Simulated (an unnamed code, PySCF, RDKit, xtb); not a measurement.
**CH3Cl3NV: ranking a sample of isomers**

A sample of isomers of CH3Cl3NV is drawn. Aim: find which of them has the lowest free energy at 298.15 K, then its properties. The sample is small against all isomers, and the most stable one of this formula need not be in it. One structure proposed beforehand is put among the starts (marked given), to see whether the search confirms or beats it.

The funnel: GFN2-xTB relaxations, single points with a density functional, relaxations at PBE0-D4/def2-SVP, harmonic vibrations (at GFN2-xTB), and a last energy at a higher level. All values are calculated.

1 further run of the same task is left out (set aside as unsound or not needed).

## Step 1: Drawing up candidates

Isomers were drawn by moving bonds and hydrogen atoms under normal valences; this is a sample, not all of them. O–O, O–halogen and N–halogen bonds and N–N–N chains are not drawn. That gives 1 candidate.

| label | SMILES | spin |
| --- | --- | --- |
| c309 | C[N]=[V]([Cl])([Cl])[Cl] | singlet |

Candidates are built by distance geometry, with a force field where one applies, in up to four conformers (letters a to d). 4 more come from a given structure, shaken or with two atoms exchanged.

## Step 2: Search with GFN2-xTB

All 6 starts are relaxed the same way. One of them, c550 (given structure with two atoms exchanged), in full:

File start.xyz:

```xyz
9
c550
C      0.267400    -1.274100     0.903600
Cl    -1.803800     0.211600    -2.009200
Cl     1.381700     2.165800    -2.307900
Cl     0.875800    -0.374800    -0.053000
N     -0.777400     2.507200     0.843500
V     -0.070600     1.031000    -0.837800
H      0.954000    -2.004900     1.247300
H     -0.613000    -1.697200     0.397800
H     -0.125500    -0.610900     1.798600
```

Launch:

```console
$ xtb start.xyz --gfn 2 --opt --uhf 2
```

The log of the run (excerpt; [...] marks lines left out):

```text
* xtb version 6.7.1
[...]
          :  # basis functions                  51          :
[...]
          :  # electrons                        38          :
[...]
          :  Hamiltonian                  GFN2-xTB          :
[...]
          :  net charge                          0          :
          :  unpaired electrons                  2          :
[...]
   *** convergence criteria satisfied after 61 iterations ***
[...]
   *** GEOMETRY OPTIMIZATION CONVERGED AFTER 22 ITERATIONS ***
[...]
   *** convergence criteria satisfied after 3 iterations ***
[...]
         ::                     SUMMARY                     ::
         :::::::::::::::::::::::::::::::::::::::::::::::::::::
         :: total energy             -22.179784305238 Eh    ::
         :: gradient norm              0.000677114866 Eh/a0 ::
         :: HOMO-LUMO gap              0.944440769105 eV    ::
         ::.................................................::
         :: SCC energy               -22.283617437831 Eh    ::
         :: -> isotropic ES            0.029760728734 Eh    ::
         :: -> anisotropic ES         -0.007162492827 Eh    ::
         :: -> anisotropic XC         -0.006858142367 Eh    ::
         :: -> dispersion             -0.008342500444 Eh    ::
         :: repulsion energy           0.103833132593 Eh    ::
         :: add. restraining           0.000000000000 Eh    ::
         :: total charge              -0.000000000000 e     ::
         :::::::::::::::::::::::::::::::::::::::::::::::::::::
[...]
        20        1.0000           -0.3462678              -9.4224 (HOMO)
        21                         -0.3115603              -8.4780 (LUMO)
[...]
     #   Z          covCN         q      C6AA      α(0)
     1   6          3.665    -0.065    22.031     6.732
     2  17          0.791    -0.230   106.307    15.772
     3  17          0.773    -0.208   105.548    15.716
     4  17          1.674     0.086    96.682    15.043
     5   7          0.788    -0.229    26.706     7.540
     6  23          3.098     0.283   137.881    23.032
     7   1          0.925     0.111     1.686     2.031
     8   1          0.925     0.126     1.567     1.957
     9   1          0.925     0.127     1.562     1.954
[...]
     #   Z sym  total        # sym  WBO       # sym  WBO       # sym  WBO
 ---------------------------------------------------------------------------
     1   6      3.889 --     7      0.978     8      0.964     9      0.963
                             4      0.917
     2  17      1.239 --     6      1.108
     3  17      1.350 --     6      1.181
     4  17      1.615 --     1      0.917     6      0.618
     5   7      2.605 --     6      2.403
     6  23      5.388 --     5      2.403     3      1.181     2      1.108
                             4      0.618
     7   1      0.988 --     1      0.978
     8   1      0.984 --     1      0.964
     9   1      0.983 --     1      0.963
 ---------------------------------------------------------------------------
[...]
molecular dipole:
                 x           y           z       tot (Debye)
 q only:        0.603      -2.032       1.647
   full:        1.070      -1.493       0.172       4.690
molecular quadrupole (traceless):
[...]
          | TOTAL ENERGY              -22.179784305238 Eh   |
          | GRADIENT NORM               0.000677114866 Eh/α |
          | HOMO-LUMO GAP               0.944440769105 eV   |
           -------------------------------------------------
[...]
```

## Step 3: What the search left

6 of the 6 relaxations converged; the search merged 2 into others by its test of bonds and energy. 4 distinct structures remain:

| label | start | SMILES after | spin | energy (kcal/mol) |
| --- | --- | --- | --- | --- |
| c309b | drawn | C[N]=[V]([Cl])([Cl])[Cl] | singlet | 0.0 |
| c024 | altered | C[N]=[V]([Cl])([Cl])[Cl] | triplet | 51.0 |
| c770 | altered | [NH3][C][V]([Cl])([Cl])[Cl] ‡ | singlet | 75.4 |
| c550 | altered | [CH3][Cl][V]([N])([Cl])[Cl] ‡ | triplet | 108.2 |

‡ marks the bonded skeleton alone, with all bonds drawn single: no Lewis structure was assigned that passes a check against the bond lengths.

GFN2-xTB has no spin polarisation, so it can't rank spin states and is rough for open shells.

## Step 4: Screening with a density functional

A choice of the minima (the low ones first, few conformers of a pattern, up to a cap) and the lowest that fell apart get a single point at r2SCAN-D4/def2-SVP on the tight-binding geometry, and one at HF/STO-3G for comparison. Some singlets are also tried as triplets at the same geometry (label ending in t). The first, c309b:

File input.yaml:

```yaml
crystal:
  periodic: [false, false, false]
  atoms:
    - symbol: C
      position_ang: [-3.118337, -0.877515, 0.688620]
    - symbol: Cl
      position_ang: [-0.939509, -1.320229, -2.770828]
    - symbol: Cl
      position_ang: [0.845602, -0.219535, -0.177100]
    - symbol: Cl
      position_ang: [-1.243890, 1.843722, -1.757145]
    - symbol: "N"
      position_ang: [-2.096507, -0.503416, -0.175589]
    - symbol: V
      position_ang: [-0.923007, -0.073832, -1.166344]
    - symbol: H
      position_ang: [-3.637823, -1.761679, 0.295376]
    - symbol: H
      position_ang: [-2.704119, -1.117029, 1.676883]
    - symbol: H
      position_ang: [-3.839832, -0.056350, 0.793205]
basis:
  gaussian: {orbitals: def2-SVP}
total_charge: 0
hamiltonian: {xc: r2scan, dispersion: d4}
scf: {lower_state_search: off}
output: {orbitals: {seedname: orbitals}}
```

Launch:

```console
$ dft run input.yaml --threads 2 --pin off --max-ram 6090MiB --events-out events.jsonl --progress --plain --runs-dir runs
```

The log of the run (excerpt; [...] marks lines left out):

```text
Warning: RAYON_NUM_THREADS=2 ignored (pool sized by the plan → 2); use --threads N
Functional definition: r2SCAN
  name "r2SCAN"
[...]
1471 factors; their error is unknown
[...]
mean field -65815.29289203 eV, -2418.6674025742 hartree, gradient 1.1e-6 eV, S^2 0.000000; 0 other end points of the search recorded, 0 dependent functions left out
reference -65815.29292076 eV, -2418.6674036301 hartree; 45, 45 occupied and 83, 83 virtual orbitals, 1471 factors
Total energy: -65815.36888949 eV, -2418.6701954294 hartree
Checks for a lower state left out: stability, starts, cluster_reference, orbital_swaps, neighbouring_geometries, increment
```

Run time: 5.7 s. Hardware: 2 threads of Arm Neoverse V2, shared host; peak memory 0.19 GiB.

Relative energies in kcal/mol, each column from its lowest structure that stays in one piece:

```
label                         SMILES     spin  GFN2-xTB  HF/STO-3G  r2SCAN-D4/def2-SVP
c309b       C[N]=[V]([Cl])([Cl])[Cl]  singlet       0.0        0.0                 0.0
 c024       C[N]=[V]([Cl])([Cl])[Cl]  triplet      51.0       28.6                49.0
 c770  [NH3][C][V]([Cl])([Cl])[Cl] ‡  singlet      75.4      111.1                67.0
 c550  [CH3][Cl][V]([N])([Cl])[Cl] ‡  triplet     108.2       97.5                93.1
c770t  [NH3][C][V]([Cl])([Cl])[Cl] ‡  triplet         –          –               109.0
```

‡ marks the bonded skeleton alone, with all bonds drawn single: no Lewis structure was assigned that passes a check against the bond lengths.

## Step 5: Relaxing the best candidates

3 candidates are relaxed at PBE0-D4/def2-SVP (chosen among the lowest in one piece, with other spins of them). The first, c309b:

File input.yaml:

```yaml
crystal:
  periodic: [false, false, false]
  atoms:
    - {symbol: C, position_ang: [-3.118337, -0.877515, 0.688620]}
    - {symbol: Cl, position_ang: [-0.939509, -1.320229, -2.770828]}
    - {symbol: Cl, position_ang: [0.845602, -0.219535, -0.177100]}
    - {symbol: Cl, position_ang: [-1.243890, 1.843722, -1.757145]}
    - {symbol: N, position_ang: [-2.096507, -0.503416, -0.175589]}
    - {symbol: V, position_ang: [-0.923007, -0.073832, -1.166344]}
    - {symbol: H, position_ang: [-3.637823, -1.761679, 0.295376]}
    - {symbol: H, position_ang: [-2.704119, -1.117029, 1.676883]}
    - {symbol: H, position_ang: [-3.839832, -0.056350, 0.793205]}
basis:
  gaussian: {orbitals: def2-SVP}
relax: {f_tol: 0.006}
scf: {lower_state_search: "off"}
hamiltonian: {xc: {name: PBE0}, dispersion: d4}
```

Launch:

```console
$ dft run input.yaml --threads 2 --pin off --max-ram 6090MiB --events-out events.jsonl --progress --plain --runs-dir runs
```

The log of the run (excerpt; [...] marks lines left out):

```text
Warning: RAYON_NUM_THREADS=2 ignored (pool sized by the plan → 2); use --threads N
[...]
Functional definition: PBE0
  name "PBE0"
[...]
1394 factors; integrals over basis functions are off by at most 2.5e-4 eV
[...]
mean field -65797.64635288 eV, -2418.0189042219 hartree, gradient 6.1e-6 eV, S^2 0.000000; 0 other end points of the search recorded, 0 dependent functions left out
[...]
reference -65797.64641395 eV, -2418.0189064662 hartree; 45, 45 occupied and 83, 83 virtual orbitals, 1394 factors
relax step   1: F+E_penalty+E_count = -65797.91401430 eV  Δ(F+E_penalty+E_count) = +0.000e0 eV  max|allowed force component| = 2.427e0 eV/Å  Δτ_max = 0.0000 Å  (18 SCF iters, accepted)
[...]
relax step   4: F+E_penalty+E_count = -65798.35340546 eV  Δ(F+E_penalty+E_count) = -9.198e-4 eV  max|allowed force component| = 3.642e-1 eV/Å  Δτ_max = 0.0102 Å  (26 SCF iters, accepted)
[...]
Atom 0 at    -3.104398    -0.872402     0.676923 Å, force     0.004981     0.001792    -0.004535 eV/Å
Atom 1 at    -1.004238    -1.438278    -2.830292 Å, force     0.000067    -0.001928    -0.001954 eV/Å
Atom 2 at     0.909279    -0.250445    -0.047603 Å, force     0.002348     0.000087     0.001471 eV/Å
Atom 3 at    -1.335954     1.958379    -1.749093 Å, force    -0.000676     0.002472    -0.000991 eV/Å
Atom 4 at    -2.068519    -0.493107    -0.198819 Å, force    -0.005549    -0.002001     0.005367 eV/Å
Atom 5 at    -0.907684    -0.067908    -1.178853 Å, force    -0.003176    -0.001169     0.002417 eV/Å
Atom 6 at    -3.632177    -1.755009     0.277457 Å, force    -0.000003    -0.000330    -0.001675 eV/Å
Atom 7 at    -2.688433    -1.122171     1.667738 Å, force     0.001558    -0.000521     0.000159 eV/Å
Atom 8 at    -3.825297    -0.044921     0.789620 Å, force     0.000451     0.001598    -0.000258 eV/Å
Dipole moment:    -0.589078    -0.215729     0.497725 e Å
Checks for a lower state left out: stability, starts, cluster_reference, orbital_swaps, neighbouring_geometries, increment
```

It took 21 s on 2 threads of Arm Neoverse V2, shared host; peak memory 0.31 GiB.

Energy change by step (eV): 0.0000, -0.4133, -0.4385, -0.4394, -0.4415.

After the run. Bond lengths: C1–N5 1.408 Å, Cl2–V6 2.148 Å, Cl3–V6 2.148 Å, Cl4–V6 2.148 Å, N5–V6 1.578 Å, C1–H7 1.103 Å, C1–H8 1.103 Å, C1–H9 1.103 Å. Some angles: C1–N5–V6 180.0°, Cl2–V6–Cl3 112.9°, Cl2–V6–Cl4 112.9°, Cl2–V6–N5 105.8°, Cl3–V6–Cl4 112.9°, Cl3–V6–N5 105.8°, Cl4–V6–N5 105.8°, N5–C1–H7 110.0°, N5–C1–H8 110.0°, N5–C1–H9 110.0°.

## Step 6: After refinement

```csv
label,spin,r2SCAN-D4/def2-SVP (kcal/mol),"PBE0-D4/def2-SVP, relaxed (kcal/mol)",time
c309b,singlet,0.0,0.0,21 s
c024,triplet,49.0,39.4,10 min
c770,singlet,67.0,64.8,24 s
```

c309b: Bond lengths: C1–N5 1.408 Å, Cl2–V6 2.148 Å, Cl3–V6 2.148 Å, Cl4–V6 2.148 Å, N5–V6 1.578 Å, C1–H7 1.103 Å, C1–H8 1.103 Å, C1–H9 1.103 Å. Some angles: C1–N5–V6 180.0°, Cl2–V6–Cl3 112.9°, Cl2–V6–Cl4 112.9°, Cl2–V6–N5 105.8°, Cl3–V6–Cl4 112.9°, Cl3–V6–N5 105.8°, Cl4–V6–N5 105.8°, N5–C1–H7 110.0°, N5–C1–H8 110.0°, N5–C1–H9 110.0°.

c024: Bond lengths: C1–N5 1.393 Å, Cl2–V6 2.153 Å, Cl3–V6 2.152 Å, Cl4–V6 2.167 Å, N5–V6 1.768 Å, C1–H7 1.105 Å, C1–H8 1.113 Å, C1–H9 1.107 Å. Some angles: C1–N5–V6 143.4°, Cl2–V6–Cl3 115.9°, Cl2–V6–Cl4 107.4°, Cl2–V6–N5 104.7°, Cl3–V6–Cl4 111.5°, Cl3–V6–N5 116.6°, Cl4–V6–N5 99.1°, N5–C1–H7 112.4°, N5–C1–H8 107.5°, N5–C1–H9 111.9°.

c770: Bond lengths: C1–N5 1.434 Å, C1–V6 1.632 Å, Cl2–V6 2.185 Å, Cl3–V6 2.185 Å, Cl4–V6 2.185 Å, N5–H7 1.032 Å, N5–H8 1.032 Å, N5–H9 1.032 Å. Some angles: N5–C1–V6 179.9°, C1–V6–Cl2 105.2°, C1–V6–Cl3 105.2°, C1–V6–Cl4 105.3°, Cl2–V6–Cl3 113.3°, Cl2–V6–Cl4 113.4°, Cl3–V6–Cl4 113.3°, C1–N5–H7 111.7°, C1–N5–H8 111.7°, C1–N5–H9 111.7°.

## Step 7: Are they minima? Harmonic frequencies

The lowest few go on as finalists. In this search the thermal terms come from GFN2-xTB at its own nearest minimum. The first, c309b:

File start.xyz:

```xyz
9
c309b
C     -3.104398    -0.872402     0.676923
Cl    -1.004238    -1.438278    -2.830292
Cl     0.909279    -0.250445    -0.047603
Cl    -1.335954     1.958379    -1.749093
N     -2.068519    -0.493107    -0.198819
V     -0.907684    -0.067908    -1.178853
H     -3.632177    -1.755009     0.277457
H     -2.688433    -1.122171     1.667738
H     -3.825297    -0.044921     0.789620
```

Launch:

```console
$ xtb start.xyz --gfn 2 --ohess tight
```

The log of the run (excerpt; [...] marks lines left out):

```text
* xtb version 6.7.1
[...]
          :  # basis functions                  51          :
[...]
          :  # electrons                        38          :
[...]
          :  Hamiltonian                  GFN2-xTB          :
[...]
          :  net charge                          0          :
          :  unpaired electrons                  0          :
[...]
   *** convergence criteria satisfied after 24 iterations ***
[...]
   *** GEOMETRY OPTIMIZATION CONVERGED AFTER 6 ITERATIONS ***
[...]
   *** convergence criteria satisfied after 3 iterations ***
[...]
         ::                     SUMMARY                     ::
         :::::::::::::::::::::::::::::::::::::::::::::::::::::
         :: total energy             -22.352181969127 Eh    ::
         :: gradient norm              0.000112286350 Eh/a0 ::
         :: HOMO-LUMO gap              2.555215772769 eV    ::
         ::.................................................::
         :: SCC energy               -22.480611050056 Eh    ::
         :: -> isotropic ES            0.023284001578 Eh    ::
         :: -> anisotropic ES         -0.001096082382 Eh    ::
         :: -> anisotropic XC          0.000715004131 Eh    ::
         :: -> dispersion             -0.008097916844 Eh    ::
         :: repulsion energy           0.128429080929 Eh    ::
         :: add. restraining           0.000000000000 Eh    ::
         :: total charge              -0.000000000000 e     ::
         :::::::::::::::::::::::::::::::::::::::::::::::::::::
[...]
        19        2.0000           -0.4136051             -11.2548 (HOMO)
        20                         -0.3197033              -8.6996 (LUMO)
[...]
molecular dipole:
                 x           y           z       tot (Debye)
 q only:       -1.300      -0.476       1.098
   full:       -0.512      -0.188       0.433       1.771
molecular quadrupole (traceless):
[...]
          | TOTAL ENERGY              -22.352181969106 Eh   |
          | TOTAL ENTHALPY            -22.297695098737 Eh   |
          | TOTAL FREE ENERGY         -22.342976870215 Eh   |
          | GRADIENT NORM               0.000112376113 Eh/α |
[...]
```

## Step 8: Thermal terms of the finalists

As xtb prints them, at 298.15 K, with its own treatment of low modes:

```
label                         SMILES     spin  lowest mode (cm⁻¹)  zero-point (kcal/mol)  G − E (kcal/mol)
c309b       C[N]=[V]([Cl])([Cl])[Cl]  singlet                  39                   27.8               5.8
 c024       C[N]=[V]([Cl])([Cl])[Cl]  triplet                  39                   26.4               2.9
 c770  [NH3][C][V]([Cl])([Cl])[Cl] ‡  singlet                  43                   27.9               5.5
```

‡ marks the bonded skeleton alone, with all bonds drawn single: no Lewis structure was assigned that passes a check against the bond lengths.

## Step 9: Last filter: a higher level

Each finalist gets a single point at CCSD(T)/def2-SVP and MP2/def2-TZVPP.

c309b, CCSD(T)/def2-SVP:

File input.yaml:

```yaml
crystal:
  periodic: [false, false, false]
  atoms:
    - {symbol: C, position_ang: [-3.104398, -0.872402, 0.676923]}
    - {symbol: Cl, position_ang: [-1.004238, -1.438278, -2.830292]}
    - {symbol: Cl, position_ang: [0.909279, -0.250445, -0.047603]}
    - {symbol: Cl, position_ang: [-1.335954, 1.958379, -1.749093]}
    - {symbol: "N", position_ang: [-2.068519, -0.493107, -0.198819]}
    - {symbol: V, position_ang: [-0.907684, -0.067908, -1.178853]}
    - {symbol: H, position_ang: [-3.632177, -1.755009, 0.277457]}
    - {symbol: H, position_ang: [-2.688433, -1.122171, 1.667738]}
    - {symbol: H, position_ang: [-3.825297, -0.044921, 0.789620]}
basis:
  gaussian: {orbitals: def2-SVP}
correlation: {method: ccsd_t, frozen_orbitals: {"N": 1, Cl: 5, V: 5, C: 1, H: 0}}
```

Launch:

```console
$ dft run input.yaml --threads 2 --pin off --max-ram 6090MiB --events-out events.jsonl --progress --plain --runs-dir runs
```

The log of the run (excerpt; [...] marks lines left out):

```text
Warning: RAYON_NUM_THREADS=2 ignored (pool sized by the plan → 2); use --threads N
Functional definition: HF
  name "HF"
[...]
1275 factors; integrals over basis functions are off by at most 9.9e-4 eV
[...]
mean field -65710.91559109 eV, -2414.8316075143 hartree, gradient 2.6e-6 eV, S^2 0.000000; 4 other end points of the search recorded, 0 dependent functions left out; unrestricted orbitals would lower it
[...]
unrestricted determinant -65712.66478375 eV, -2414.8958891589 hartree, S^2 1.4233
22 core orbitals not correlated: weight in the atoms' cores, before any rotation towards them, 1.000 or more for the frozen orbitals, at most 0.000 for the correlated occupied ones
reference -65710.91559109 eV, -2414.8316075143 hartree; 23, 23 occupied and 83, 83 virtual orbitals, 1275 factors
second order -33.73008024 eV of doubles, -0.00000000 eV of singles
cycle   1  -27.91267885 eV  change     5.8e0 eV  update   4.8e-1
[...]
cycle  16  -31.86133673 eV  change   -1.8e-5 eV  update   1.4e-5
perturbative correction -2.06936400 eV, -0.0760477244 hartree
Total energy: -65744.84629182 eV, -2416.0785377670 hartree
```

It took 100 s on 2 threads of Arm Neoverse V2, shared host; peak memory 0.79 GiB.

## Step 10: c309b at MP2/def2-TZVPP

input.yaml: that of step 9 with these lines changed.

```diff
@@ -7,3 +7,3 @@
     - {symbol: Cl, position_ang: [-1.335954, 1.958379, -1.749093]}
-    - {symbol: "N", position_ang: [-2.068519, -0.493107, -0.198819]}
+    - {symbol: N, position_ang: [-2.068519, -0.493107, -0.198819]}
     - {symbol: V, position_ang: [-0.907684, -0.067908, -1.178853]}
@@ -13,3 +13,6 @@
 basis:
-  gaussian: {orbitals: def2-SVP}
-correlation: {method: ccsd_t, frozen_orbitals: {"N": 1, Cl: 5, V: 5, C: 1, H: 0}}
+  gaussian:
+    orbitals: def2-TZVPP
+correlation:
+  method: mp2
+  frozen_orbitals: {"N": 1, Cl: 5, V: 5, C: 1, H: 0}
```

Launch:

```console
$ dft run input.yaml --threads 2 --pin off --max-ram 6090MiB --events-out events.jsonl --progress --plain --runs-dir runs
```

The log of the run (excerpt; [...] marks lines left out):

```text
Warning: RAYON_NUM_THREADS=2 ignored (pool sized by the plan → 2); use --threads N
[... 2 set-up lines as earlier in the session ...]
[...]
1812 factors; integrals over basis functions are off by at most 8.8e-4 eV
[...]
mean field -65730.67563243 eV, -2415.5577756398 hartree, gradient 1.8e-6 eV, S^2 0.000000; 0 other end points of the search recorded, 0 dependent functions left out; unrestricted orbitals would lower it
unrestricted determinant -65732.24545982 eV, -2415.6154657323 hartree, S^2 1.3976
22 core orbitals not correlated: weight in the atoms' cores, before any rotation towards them, 1.000 or more for the frozen orbitals, at most 0.000 for the correlated occupied ones
reference -65730.67563243 eV, -2415.5577756398 hartree; 23, 23 occupied and 249, 249 virtual orbitals, 1812 factors
second order -44.75168585 eV of doubles, -0.00000000 eV of singles
Total energy: -65775.42731829 eV, -2417.2023697611 hartree
```

Run time: 53 s. Hardware: 2 threads of Arm Neoverse V2, shared host; peak memory 1.1 GiB.

(Continued in part 2 of 2.)
